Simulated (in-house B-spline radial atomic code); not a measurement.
**Ra³⁺: excited configurations**

Wanted: excitation energies of Ra³⁺ as differences of total energies (ΔSCF).

The numbers are computed with in-house B-spline radial atomic code version 1 (scalar-relativistic (spin-free one-electron X2C) Hartree-Fock, spin-polarised, average of configuration, Fermi nucleus, basis-set limit), except any that are marked as measured or tabulated.

## 1. Starting point

| Quantity | Value |
| --- | --- |
| element | radium (Z = 88) |
| charge | +3 |
| electrons | 85 |
| configuration | [Xe] 4f14 5d10 6s2 6p5 |
| Hamiltonian | scalar-relativistic (X2C) |
| nucleus | Fermi, rms radius 5.721 fm |

The outer shells:

[Xe] 4f14 5d10 6s2 6p5
```
[Xe] core
4f [↑↓][↑↓][↑↓][↑↓][↑↓][↑↓][↑↓]
5d [↑↓][↑↓][↑↓][↑↓][↑↓]
6s [↑↓]
6p [↑↓][↑↓][↑ ]
```

Where spins are not typed, each open shell is filled with up spins first.

## 2. Reference run

Input settings:

```ini
Z = 88
electrons = 85.0
configuration = [Xe] 4f14 5d10 6s2 6p5
hamiltonian = x2c
method = hf
spin_polarised = True
nucleus = fermi
rms_radius = 5.7211
mass_number = 226
atomic_mass = 226.025408186
speed_of_light = 137.035999084
```

The program writes no log. Results of the run, from its result record (rounded, main fields):

```text
{
  "status": "converged",
  "scf [iteration, energy, orbital gradient]": [
    [1, -24970.2239242, 1.2],
    [2, -24972.8257588, 0.072],
    [3, -24972.9145116, 0.0297],
    [4, -24972.9278808, 0.0134],
    [5, -24972.930358, 0.00264],
    [6, -24972.9305191, 0.000378],
    [7, -24972.9305251, 0.000129],
    [8, -24972.9305258, 3.43e-05],
    [9, -24972.9305258, 6.37e-06],
    [10, -24972.9305258, 2.83e-07]
  ],
  "energy [hartree]": {"total": -24972.9305258, "kinetic": 29920.1846449, "nuclear": -63831.9304675, "coulomb": 9378.93820453, "exact_exchange": -440.122907761},
  "orbitals [hartree, bohr; first row names the columns]": [
    ["name", "occ", "eps", "<r>", "<r^2>", "<1/r>", "r_max"],
    ["1s up", 1.0, -3842.0546, 0.013646, 0.00026701, 129.44, 0.0077326],
    ["1s down", 1.0, -3842.0519, 0.013646, 0.00026701, 129.44, 0.0077326],
    ["2s up", 1.0, -712.98946, 0.060188, 0.0043634, 30.783, 0.051405],
    ["2s down", 1.0, -712.98848, 0.060188, 0.0043634, 30.783, 0.051405],
    ["2p up", 3.0, -605.04416, 0.055629, 0.0038081, 23.338, 0.042837],
    ["2p down", 3.0, -605.04176, 0.05563, 0.0038082, 23.338, 0.042838],
    ["3s up", 1.0, -180.50228, 0.15696, 0.02835, 10.941, 0.14586],
    ["3s down", 1.0, -180.50009, 0.15696, 0.02835, 10.941, 0.14587],
    ["3p up", 3.0, -149.61654, 0.15985, 0.029774, 9.0001, 0.14692],
    ["3p down", 3.0, -149.61331, 0.15985, 0.029775, 8.9999, 0.14693],
    ["3d up", 5.0, -119.00007, 0.14629, 0.025045, 8.1905, 0.12033],
    ["3d down", 5.0, -118.99882, 0.14629, 0.025045, 8.1905, 0.12033],
    ["4s up", 1.0, -46.568478, 0.3435, 0.13324, 4.5703, 0.32638],
    ["4s down", 1.0, -46.563901, 0.34351, 0.13325, 4.57, 0.32639],
    ["4p up", 3.0, -36.249568, 0.36625, 0.15248, 3.8938, 0.34509],
    ["4p down", 3.0, -36.244203, 0.36627, 0.1525, 3.8934, 0.34512],
    ["4d up", 5.0, -24.565254, 0.38304, 0.16901, 3.4642, 0.35042],
    ["4d down", 5.0, -24.562608, 0.38302, 0.16899, 3.4644, 0.35042],
    ["5s up", 1.0, -10.892159, 0.73728, 0.60707, 1.9287, 0.69245],
    ["5s down", 1.0, -10.879765, 0.73765, 0.60766, 1.9275, 0.69266],
    ["5p up", 3.0, -7.6914265, 0.82504, 0.76368, 1.6373, 0.76373],
    ["5p down", 3.0, -7.6795055, 0.82623, 0.76601, 1.6344, 0.76438],
    ["4f up", 7.0, -12.091354, 0.38703, 0.17625, 3.0863, 0.30906],
    ["4f down", 7.0, -12.089415, 0.38701, 0.17623, 3.0864, 0.30906],
    ["5d up", 5.0, -3.875857, 0.9949, 1.1261, 1.3181, 0.88073],
    ["5d down", 5.0, -3.8657331, 0.9912, 1.1165, 1.3222, 0.88011],
    ["6s up", 1.0, -2.4877529, 1.6816, 3.1523, 0.78221, 1.5339],
    ["6s down", 1.0, -2.3817911, 1.674, 3.1275, 0.7889, 1.5265],
    ["6p up", 3.0, -1.6422716, 1.9935, 4.4385, 0.64144, 1.7979],
    ["6p down", 2.0, -1.5896515, 2.0037, 4.4922, 0.6401, 1.8006]
  ],
  "sum_r [bohr^k]": {"-1": 760.2616, "1": 45.05318, "2": 51.45288},
  "specific_mass_shift [hartree m_e]": -10195.5
}
```

It took 0.34 s on 1 thread, shared host.

## 3. Run with [Kr] 4d9 4f14 5s2 5p6 5d10 6s2 6p5 7p1

Changes to the settings of step 2:

```diff
@@ -2,3 +2,3 @@
 electrons = 85.0
-configuration = [Xe] 4f14 5d10 6s2 6p5
+configuration = [Kr] 4d9 4f14 5s2 5p6 5d10 6s2 6p5 7p1
 hamiltonian = x2c
```

Results of the run:

```text
{
  "status": "converged",
  "scf [iteration, energy, orbital gradient]": [
    [1, -24945.6132508, 1.19],
    [2, -24949.1153228, 0.125],
    [3, -24949.4874592, 0.0345],
    [4, -24949.5174749, 0.0134],
    [5, -24949.5215261, 0.00379],
    [6, -24949.5218271, 0.000951],
    [7, -24949.521845, 0.000197],
    [8, -24949.5218454, 2.21e-05],
    [9, -24949.5218454, 1.84e-06],
    [10, -24949.5218454, 2.31e-07]
  ],
  "energy [hartree]": {"total": -24949.5218454, "kinetic": 29898.0704405, "nuclear": -63700.4898502, "coulomb": 9288.75233806, "exact_exchange": -435.854773732},
  "orbitals [hartree, bohr; first row names the columns]": [
    ["name", "occ", "eps", "<r>"],
    ["1s up", 1.0, -3843.5825, 0.013646],
    ["1s down", 1.0, -3843.5765, 0.013646],
    ["2s up", 1.0, -714.54922, 0.060185],
    ["2s down", 1.0, -714.47169, 0.060183],
    ["2p up", 3.0, -606.60798, 0.055627],
    ["2p down", 3.0, -606.52317, 0.055623],
    ["3s up", 1.0, -181.90007, 0.15692],
    ["3s down", 1.0, -181.86205, 0.1569],
    ["3p up", 3.0, -151.01494, 0.1598],
    ["3p down", 3.0, -150.96917, 0.15976],
    ["3d up", 5.0, -120.42914, 0.14622],
    ["3d down", 5.0, -120.34056, 0.14639],
    ["4s up", 1.0, -47.816372, 0.3426],
    ["4s down", 1.0, -47.561757, 0.34263],
    ["4p up", 3.0, -37.460504, 0.36489],
    ["4p down", 3.0, -37.158816, 0.36515],
    ["4d up", 5.0, -25.750606, 0.38074],
    ["4d down", 4.0, -25.596535, 0.38317],
    ["4f up", 7.0, -13.263183, 0.38241],
    ["4f down", 7.0, -13.088424, 0.38277],
    ["5s up", 1.0, -11.62158, 0.7276],
    ["5s down", 1.0, -11.568687, 0.72916],
    ["5p up", 3.0, -8.3437568, 0.81083],
    ["5p down", 3.0, -8.2994958, 0.81355],
    ["5d up", 5.0, -4.4179559, 0.96538],
    ["5d down", 5.0, -4.3822116, 0.96267],
    ["6s up", 1.0, -2.8088193, 1.6137],
    ["6s down", 1.0, -2.684299, 1.6115],
    ["6p up", 3.0, -1.89389, 1.8885],
    ["6p down", 2.0, -1.8285345, 1.8992],
    ["7p up", 1.0, -0.69880415, 4.2625]
  ],
  "sum_r [bohr^k]": {"-1": 758.7735, "1": 47.8065, "2": 67.52694},
  "energy_minus_base [hartree]": 23.4086804
}
```

Wall time 0.41 s (1 thread, shared host).

energy_minus_base is the energy less that of the reference run.

## 4. [Kr] 4d10 4f14 5s2 5p5 5d10 6s2 6p5 7f1

Changes to the settings of step 3:

```diff
@@ -2,3 +2,3 @@
 electrons = 85.0
-configuration = [Kr] 4d9 4f14 5s2 5p6 5d10 6s2 6p5 7p1
+configuration = [Kr] 4d10 4f14 5s2 5p5 5d10 6s2 6p5 7f1
 hamiltonian = x2c
```

Results of the run:

```text
{
  "status": "converged",
  "scf [iteration, energy, orbital gradient]": [
    [1, -24961.9351902, 1.2],
    [2, -24965.4775655, 0.379],
    [3, -24965.668992, 0.107],
    [4, -24965.6924157, 0.0395],
    [5, -24965.6964245, 0.00955],
    [6, -24965.6967026, 0.00131],
    [7, -24965.6967203, 0.000686],
    [8, -24965.6967229, 0.000167],
    [9, -24965.6967232, 3.02e-05],
    [10, -24965.6967232, 6.33e-06],
    [11, -24965.6967232, 2.85e-06],
    [12, -24965.6967232, 8.18e-07]
  ],
  "energy [hartree]": {"total": -24965.6967232, "kinetic": 29912.1114479, "nuclear": -63759.1669956, "coulomb": 9319.44032469, "exact_exchange": -438.081500224},
  "orbitals [hartree, bohr; first row names the columns]": [
    ["name", "occ", "eps", "<r>"],
    ["1s up", 1.0, -3842.8855, 0.013646],
    ["1s down", 1.0, -3842.8652, 0.013646],
    ["2s up", 1.0, -713.78144, 0.060187],
    ["2s down", 1.0, -713.76956, 0.060187],
    ["2p up", 3.0, -605.841, 0.055628],
    ["2p down", 3.0, -605.81899, 0.055629],
    ["3s up", 1.0, -181.27318, 0.15695],
    ["3s down", 1.0, -181.25428, 0.15695],
    ["3p up", 3.0, -150.38809, 0.15984],
    ["3p down", 3.0, -150.36176, 0.15986],
    ["3d up", 5.0, -119.77151, 0.14628],
    ["3d down", 5.0, -119.75828, 0.14628],
    ["4s up", 1.0, -47.328519, 0.34341],
    ["4s down", 1.0, -47.284507, 0.3435],
    ["4p up", 3.0, -37.006588, 0.36614],
    ["4p down", 3.0, -36.956673, 0.36663],
    ["4d up", 5.0, -25.319262, 0.38285],
    ["4d down", 5.0, -25.289405, 0.3826],
    ["4f up", 7.0, -12.840841, 0.38659],
    ["4f down", 7.0, -12.819233, 0.3861],
    ["5s up", 1.0, -11.599874, 0.73333],
    ["5s down", 1.0, -11.319454, 0.7333],
    ["5p up", 3.0, -8.3664204, 0.81776],
    ["5p down", 2.0, -7.886526, 0.7969],
    ["5d up", 5.0, -4.4863641, 0.97479],
    ["5d down", 5.0, -4.3461931, 0.97983],
    ["6s up", 1.0, -2.9070227, 1.6206],
    ["6s down", 1.0, -2.7773528, 1.6215],
    ["6p up", 3.0, -1.9942201, 1.8931],
    ["6p down", 2.0, -2.2762035, 1.9282],
    ["7f up", 1.0, -0.28972398, 8.9091]
  ],
  "sum_r [bohr^k]": {"-1": 759.4375, "1": 52.31204, "2": 137.3323},
  "energy_minus_base [hartree]": 7.23380258
}
```

It took 0.44 s on 1 thread, shared host.

## 5. Configuration [Kr] 4d10 4f14 5s2 5p5 5d10 6s2 6p6

Changes to the settings of step 4:

```diff
@@ -2,3 +2,3 @@
 electrons = 85.0
-configuration = [Kr] 4d10 4f14 5s2 5p5 5d10 6s2 6p5 7f1
+configuration = [Kr] 4d10 4f14 5s2 5p5 5d10 6s2 6p6
 hamiltonian = x2c
```

Results of the run:

```text
{
  "status": "converged",
  "scf [iteration, energy, orbital gradient]": [
    [1, -24963.4669884, 1.2],
    [2, -24966.8813664, 0.0975],
    [3, -24967.0358824, 0.0333],
    [4, -24967.05612, 0.0134],
    [5, -24967.0595434, 0.0034],
    [6, -24967.0597454, 0.000395],
    [7, -24967.0597485, 0.000193],
    [8, -24967.0597491, 1.8e-05],
    [9, -24967.0597491, 1.61e-06],
    [10, -24967.0597491, 2.59e-07]
  ],
  "energy [hartree]": {"total": -24967.0597491, "kinetic": 29913.5582098, "nuclear": -63789.8405938, "coulomb": 9347.97601849, "exact_exchange": -438.753383599},
  "orbitals [hartree, bohr; first row names the columns]": [
    ["name", "occ", "eps", "<r>"],
    ["1s up", 1.0, -3842.5354, 0.013646],
    ["1s down", 1.0, -3842.5181, 0.013646],
    ["2s up", 1.0, -713.43704, 0.060187],
    ["2s down", 1.0, -713.42636, 0.060187],
    ["2p up", 3.0, -605.49582, 0.055628],
    ["2p down", 3.0, -605.4766, 0.055629],
    ["3s up", 1.0, -180.93129, 0.15695],
    ["3s down", 1.0, -180.9152, 0.15695],
    ["3p up", 3.0, -150.04604, 0.15984],
    ["3p down", 3.0, -150.02374, 0.15986],
    ["3d up", 5.0, -119.42982, 0.14628],
    ["3d down", 5.0, -119.41843, 0.14628],
    ["4s up", 1.0, -46.987555, 0.34342],
    ["4s down", 1.0, -46.949042, 0.3435],
    ["4p up", 3.0, -36.665974, 0.36615],
    ["4p down", 3.0, -36.622447, 0.36656],
    ["4d up", 5.0, -24.979432, 0.38286],
    ["4d down", 5.0, -24.952873, 0.38264],
    ["4f up", 7.0, -12.501305, 0.38663],
    ["4f down", 7.0, -12.482424, 0.38616],
    ["5s up", 1.0, -11.261355, 0.73361],
    ["5s down", 1.0, -10.996429, 0.73319],
    ["5p up", 3.0, -8.0297491, 0.81811],
    ["5p down", 2.0, -7.9011487, 0.82529],
    ["5d up", 5.0, -4.1526981, 0.97577],
    ["5d down", 5.0, -4.0256219, 0.98431],
    ["6s up", 1.0, -2.5874367, 1.6411],
    ["6s down", 1.0, -2.5676569, 1.6498],
    ["6p up", 3.0, -1.699982, 1.9412],
    ["6p down", 3.0, -1.6868119, 1.9477]
  ],
  "sum_r [bohr^k]": {"-1": 759.7854, "1": 45.66887, "2": 53.15502},
  "energy_minus_base [hartree]": 5.8707767
}
```

It took 0.3 s on 1 thread, shared host.

## 6. [Xe] 4f14 5d10 6s1 6p6

Changes to the settings of step 5:

```diff
@@ -2,3 +2,3 @@
 electrons = 85.0
-configuration = [Kr] 4d10 4f14 5s2 5p5 5d10 6s2 6p6
+configuration = [Xe] 4f14 5d10 6s1 6p6
 hamiltonian = x2c
```

Results of the run:

```text
{
  "status": "converged",
  "scf [iteration, energy, orbital gradient]": [
    [1, -24969.3295096, 1.2],
    [2, -24972.0241074, 0.0714],
    [3, -24972.1080182, 0.0296],
    [4, -24972.1209649, 0.0134],
    [5, -24972.1235027, 0.00268],
    [6, -24972.1236619, 0.000559],
    [7, -24972.1236709, 0.000166],
    [8, -24972.123672, 2.87e-05],
    [9, -24972.123672, 5.35e-06],
    [10, -24972.123672, 2.11e-07]
  ],
  "energy [hartree]": {"total": -24972.123672, "kinetic": 29918.5618409, "nuclear": -63823.7563865, "coulomb": 9373.213872, "exact_exchange": -440.142998432},
  "orbitals [hartree, bohr; first row names the columns]": [
    ["name", "occ", "eps", "<r>"],
    ["1s up", 1.0, -3842.1339, 0.013646],
    ["1s down", 1.0, -3842.1249, 0.013646],
    ["2s up", 1.0, -713.06444, 0.060188],
    ["2s down", 1.0, -713.05796, 0.060188],
    ["2p up", 3.0, -605.11854, 0.055629],
    ["2p down", 3.0, -605.11619, 0.05563],
    ["3s up", 1.0, -180.57759, 0.15696],
    ["3s down", 1.0, -180.56874, 0.15696],
    ["3p up", 3.0, -149.69169, 0.15985],
    ["3p down", 3.0, -149.68774, 0.15985],
    ["3d up", 5.0, -119.07491, 0.14629],
    ["3d down", 5.0, -119.07325, 0.14629],
    ["4s up", 1.0, -46.644099, 0.34349],
    ["4s down", 1.0, -46.629407, 0.34356],
    ["4p up", 3.0, -36.324962, 0.36624],
    ["4p down", 3.0, -36.318048, 0.36622],
    ["4d up", 5.0, -24.640267, 0.38303],
    ["4d down", 5.0, -24.6362, 0.38299],
    ["5s up", 1.0, -10.966646, 0.73713],
    ["5s down", 1.0, -10.933416, 0.73869],
    ["5p up", 3.0, -7.764885, 0.82476],
    ["5p down", 3.0, -7.7483395, 0.82291],
    ["4f up", 7.0, -12.166075, 0.38702],
    ["4f down", 7.0, -12.163053, 0.38699],
    ["5d up", 5.0, -3.9463078, 0.99337],
    ["5d down", 5.0, -3.925097, 0.98798],
    ["6s up", 1.0, -2.5379807, 1.6675],
    ["6p up", 3.0, -1.6763111, 1.9704],
    ["6p down", 3.0, -1.5631906, 2.0249]
  ],
  "sum_r [bohr^k]": {"-1": 760.163, "1": 45.3288, "2": 52.6447},
  "energy_minus_base [hartree]": 0.806853801
}
```

It took 0.27 s on 1 thread, shared host.

## 7. Configuration [Xe] 4f14 5d10 6s2 6p4 6d1

Changes to the settings of step 6:

```diff
@@ -2,3 +2,3 @@
 electrons = 85.0
-configuration = [Xe] 4f14 5d10 6s1 6p6
+configuration = [Xe] 4f14 5d10 6s2 6p4 6d1
 hamiltonian = x2c
```

Results of the run:

```text
{
  "status": "converged",
  "scf [iteration, energy, orbital gradient]": [
    [1, -24969.51569, 1.2],
    [2, -24972.1408874, 0.0728],
    [3, -24972.2566601, 0.0298],
    [4, -24972.2739736, 0.0134],
    [5, -24972.2771863, 0.00275],
    [6, -24972.2774178, 0.000519],
    [7, -24972.2774254, 0.000153],
    [8, -24972.277426, 5.48e-05],
    [9, -24972.2774262, 8.33e-06],
    [10, -24972.2774262, 4.83e-07]
  ],
  "energy [hartree]": {"total": -24972.2774261, "kinetic": 29919.3694827, "nuclear": -63821.9384377, "coulomb": 9370.15653766, "exact_exchange": -439.865008884},
  "orbitals [hartree, bohr; first row names the columns]": [
    ["name", "occ", "eps", "<r>"],
    ["1s up", 1.0, -3842.168, 0.013646],
    ["1s down", 1.0, -3842.1629, 0.013646],
    ["2s up", 1.0, -713.09688, 0.060188],
    ["2s down", 1.0, -713.0936, 0.060188],
    ["2p up", 3.0, -605.15242, 0.055629],
    ["2p down", 3.0, -605.14613, 0.05563],
    ["3s up", 1.0, -180.60831, 0.15696],
    ["3s down", 1.0, -180.6035, 0.15696],
    ["3p up", 3.0, -149.72278, 0.15985],
    ["3p down", 3.0, -149.71571, 0.15985],
    ["3d up", 5.0, -119.1064, 0.14629],
    ["3d down", 5.0, -119.10253, 0.14629],
    ["4s up", 1.0, -46.675348, 0.34349],
    ["4s down", 1.0, -46.664847, 0.34351],
    ["4p up", 3.0, -36.356366, 0.36624],
    ["4p down", 3.0, -36.344162, 0.36629],
    ["4d up", 5.0, -24.672466, 0.38302],
    ["4d down", 5.0, -24.664848, 0.38299],
    ["5s up", 1.0, -11.002036, 0.73712],
    ["5s down", 1.0, -10.971632, 0.73789],
    ["5p up", 3.0, -7.8009722, 0.82466],
    ["5p down", 3.0, -7.7710285, 0.82616],
    ["4f up", 7.0, -12.197368, 0.38703],
    ["4f down", 7.0, -12.192168, 0.38698],
    ["5d up", 5.0, -3.9838644, 0.99398],
    ["5d down", 5.0, -3.9577052, 0.98699],
    ["6s up", 1.0, -2.5950658, 1.6766],
    ["6s down", 1.0, -2.3662017, 1.6498],
    ["6p up", 3.0, -1.7495994, 1.9775],
    ["6p down", 1.0, -1.6091479, 1.9796],
    ["6d up", 1.0, -0.92508652, 2.7785]
  ],
  "sum_r [bohr^k]": {"-1": 760.1485, "1": 45.69938, "2": 55.11385},
  "energy_minus_base [hartree]": 0.653099679
}
```

Run time: 0.44 s. Hardware: 1 thread, shared host.

## 8. All configurations in order

| net move | configuration | 2|M_S|+1 | energy above the reference (eV) | largest <r> (bohr) |
| --- | --- | --- | --- | --- |
| 6p → 6d | [Xe] 4f14 5d10 6s2 6p4 6d1 | 4 | 17.772 | 2.78 |
| 6s → 6p | [Xe] 4f14 5d10 6s1 6p6 | 2 | 21.956 | 2.02 |
| 5p → 6p | [Kr] 4d10 4f14 5s2 5p5 5d10 6s2 6p6 | 2 | 159.75 | 1.95 |
| 5p → 7f | [Kr] 4d10 4f14 5s2 5p5 5d10 6s2 6p5 7f1 | 4 | 196.84 | 8.91 |
| 4d → 7p | [Kr] 4d9 4f14 5s2 5p6 5d10 6s2 6p5 7p1 | 4 | 636.98 | 4.26 |

Quantum defects of the promoted electron, δ = n − ζ/√(−2ε) with ζ = 4 and ε its orbital energy in hartree:

| promotion | δ |
| --- | --- |
| 5p → 7f | 1.745 |
| 4d → 7p | 3.616 |

**Reading.** The lowest of them is 6p → 6d at 17.772 eV and the highest 4d → 7p at 636.98 eV. Koopmans' estimate of the ionisation threshold is 43.257 eV; 3 configurations exceed it by over 2 % and could autoionise. Two partly filled shells share a symmetry and can mix in the average, which may lower the energy, for: 5p → 7f. The reference has 2|M_S|+1 = 2; 3 of the configurations differ from it in spin. These are spherical averages at the typed spins, without correlation, not spectroscopic levels.
